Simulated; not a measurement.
# C3H6S3 (1,3,5-trithiane): r2SCAN/6-31G(d) (spherical functions)

Aim: the electronic atomisation energy of C3H6S3 (1,3,5-trithiane) at r2SCAN/6-31G* (spherical functions), from 4 runs. 

Program for the calculation: unnamed code.

44 further runs of the same task are left out: 44 set aside as unsound or not needed. Runs told in other sessions of the task aren't counted.

**1. The system as given**

The species is C3H6S3 (12 atoms), meant as a singlet with charge 0. SMILES: `C1SCSCS1`. The shape is that of a PBE0-D4/def2-TZVP optimisation. This is one conformer, not always the lowest.

Bond lengths: C1–S2 1.799 Å, S2–C3 1.799 Å, C3–S4 1.799 Å, S4–C5 1.799 Å, C1–S6 1.799 Å, C5–S6 1.799 Å, C1–H7 1.090 Å, C1–H8 1.094 Å, C3–H9 1.094 Å, C3–H10 1.090 Å, C5–H11 1.090 Å, C5–H12 1.094 Å. Some angles: C1–S2–C3 98.7°, S2–C1–S6 116.3°, S2–C3–S4 116.3°, C3–S4–C5 98.7°, S4–C5–S6 116.3°, C1–S6–C5 98.7°, S2–C1–H7 106.4°, S2–C1–H8 109.7°, S6–C1–H7 106.4°, S6–C1–H8 109.7°.

**2. A single-point energy at r2SCAN/6-31G(d) (spherical functions)**

File input.yaml:

```yaml
crystal:
  periodic: [false, false, false]
  atoms:
    - symbol: C
      position_ang: [-1.362140, -0.696780, 0.380560]
    - symbol: S
      position_ang: [-0.934790, -0.946510, -1.349450]
    - symbol: C
      position_ang: [0.801340, -0.480180, -1.270060]
    - symbol: S
      position_ang: [1.146280, 1.238160, -0.862370]
    - symbol: C
      position_ang: [0.496640, 1.254550, 0.815590]
    - symbol: S
      position_ang: [-1.275890, 0.995650, 0.985620]
    - symbol: H
      position_ang: [-2.401310, -1.008780, 0.488250]
    - symbol: H
      position_ang: [-0.746540, -1.345630, 1.010120]
    - symbol: H
      position_ang: [1.328610, -1.137870, -0.573110]
    - symbol: H
      position_ang: [1.210010, -0.647210, -2.267000]
    - symbol: H
      position_ang: [0.701390, 2.248450, 1.214380]
    - symbol: H
      position_ang: [1.036410, 0.526140, 1.427480]
basis:
  gaussian:
    orbitals: 6-31G_st_-spherical.json
magnetization:
  spin_polarized: false
  initial_magnetization: 0
hamiltonian:
  xc: {name: r2SCAN}
accuracy: high
output: {orbitals: {seedname: orbitals}}
```

The basis set 6-31G* is read from a file made from the Basis Set Exchange's data (not shown).

Launch:

```console
$ dft run input.yaml --threads 1 --pin off --max-ram 3480MiB --events-out events.jsonl --progress --plain --runs-dir runs
```

Log:

```text
Warning: RAYON_NUM_THREADS=1 ignored (pool sized by the plan → 1); use --threads N
Functional definition: r2SCAN
  name "r2SCAN"
  parameter k0 = 0.174
  parameter k1 = 0.065
  parameter a1 = 4.9479
  exchange = r2scan_x(k0 = k0, k1 = k1, a1 = a1)
  correlation = r2scan_c
2641 factors; integrals over basis functions are off by at most 3.4e-9 eV
mean field evaluation 1: about -35703.5641 eV, gradient 4.7e1 eV
mean field evaluation 2: about -35696.7397 eV, gradient 6.9e1 eV
mean field evaluation 4: about -35709.0177 eV, gradient 9.2e-1 eV
mean field evaluation 8: about -35708.9928 eV, gradient 4.2e-2 eV
mean field evaluation 16: about -35708.9928 eV, gradient 5.7e-6 eV
mean field -35708.99276335 eV, -1312.2812796286 hartree, gradient 3.6e-8 eV, S^2 0.000000; 0 other end points of the search recorded, 0 dependent functions left out
reference -35708.99276396 eV, -1312.2812796509 hartree; 36, 36 occupied and 72, 72 virtual orbitals, 2641 factors
Total energy: -35708.99276396 eV, -1312.2812796509 hartree
```

It took 25 s on 1 thread of Arm Neoverse V2, shared host; peak memory 0.43 GiB.

**3. The C atom**

File molecule.yaml:

```yaml
crystal:
  periodic: [false, false, false]
  atoms:
    - {symbol: C, position_ang: [0.000000, 0.000000, 0.000000]}
basis:
  gaussian: {orbitals: 6-31G_st_-spherical.json}
magnetization: {spin_polarized: true, initial_magnetization: 2}
hamiltonian: {xc: r2scan}
accuracy: high
```

The basis set 6-31G* is read from a file made from the Basis Set Exchange's data (not shown).

Run the same way, it converges to -37.81920 Eh (log not shown).

**4. The H atom at the same level**

File in.yaml:

```yaml
crystal:
  periodic: [false, false, false]
  atoms:
    - symbol: H
      position_ang: [0.000000, 0.000000, 0.000000]
basis:
  gaussian:
    orbitals: "6-31G*"
accuracy: high
hamiltonian:
  xc: {name: r2SCAN}
magnetization:
  spin_polarized: true
  initial_magnetization: 1
```

Run the same way, it converges to -0.49823 Eh (log not shown).

**5. The S atom**

File in.yaml:

```yaml
crystal:
  periodic: [false, false, false]
  atoms:
    - symbol: S
      position_ang: [0.000000, 0.000000, 0.000000]
basis:
  gaussian: {orbitals: 6-31G_st_-spherical.json}
magnetization: {spin_polarized: true, initial_magnetization: 2}
accuracy: high
hamiltonian: {xc: {name: r2SCAN}}
```

The basis set 6-31G* is read from a file made from the Basis Set Exchange's data (not shown).

Run the same way, it converges to -398.05480 Eh (log not shown).

**6. Results**

At r2SCAN/6-31G* (spherical functions):

| quantity | value |
| --- | --- |
| molecule: total energy | -1312.28128 Eh |
| molecule: HOMO energy | -5.58 eV |
| molecule: LUMO energy | -0.37 eV |
| molecule: HOMO–LUMO gap | 5.21 eV |
| C atom: total energy | -37.81920 Eh |
| C atom: ⟨S²⟩ | 2.004 |
| H atom: total energy | -0.49823 Eh |
| H atom: ⟨S²⟩ | 0.750 |
| S atom: total energy | -398.05480 Eh |
| S atom: ⟨S²⟩ | 2.004 |
| electronic atomisation energy | 45.441 eV |

In words: Taking the molecule apart into free atoms costs 45.44 eV (4384 kJ/mol), before zero-point energy and without spin-orbit coupling.
